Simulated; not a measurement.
# Li: the cost of one run

Method: DFT PBEsol, scalar-relativistic, plane waves, PAW.

### Step 1. The starting structure

The structure is trigonal, space group R-3m (No. 166). Conventional cell: a = 3.272 Å, b = 3.272 Å, c = 6.339 Å, α = 90.00°, β = 90.00°, γ = 120.00°. Li (site symmetry -3m) has 6 Li at 2.83 Å as nearest neighbours.

Structure file:

```cif
data_structure
_symmetry_space_group_name_H-M 'R-3m:H'
_symmetry_Int_Tables_number 166
_cell_length_a 3.2724
_cell_length_b 3.2724
_cell_length_c 6.3386
_cell_angle_alpha 90.000
_cell_angle_beta 90.000
_cell_angle_gamma 120.000
_cell_volume 58.78
loop_
_atom_site_label
_atom_site_type_symbol
_atom_site_symmetry_multiplicity
_atom_site_Wyckoff_symbol
_atom_site_fract_x
_atom_site_fract_y
_atom_site_fract_z
_atom_site_occupancy
Li1 Li 3 a 0.00000 0.00000 0.00000 1
```

This is candidate A: alpha-mercury type (R-3m, No. 166).

(A quick probe on a coarse mesh, which set the mesh and smearing, is not shown.)

### Step 3. Full relaxation (candidate A)

File input.yaml:

```yaml
crystal:
  lattice:
    - [1.6361960882, 0.944658252, 2.1128676874]
    - [-1.6361960882, 0.944658252, 2.1128676874]
    - [0.0, -1.8893165039, 2.1128676874]
  atoms:
    - { symbol: Li, position: [0.0, 0.0, 0.0] }
basis:
  ecutwfc: 420
kpoints:
  mp_grid: { grid: [21, 21, 21] }
hamiltonian:
  xc: pbesol
scf:
  occupations: { method: gaussian, width: 0.1 }
output:
  forces: true
  stress: true
  eigenvalues: true
relax:
  adjacent_minimum: "off"
  f_tol: 0.01
  max_steps: 80
  cell: { stress_tol: 0.05 }
```

What time and memory should one allow on 1 thread of an Arm CPU, shared host?

About 48 s, with a peak of 0.43 GiB.
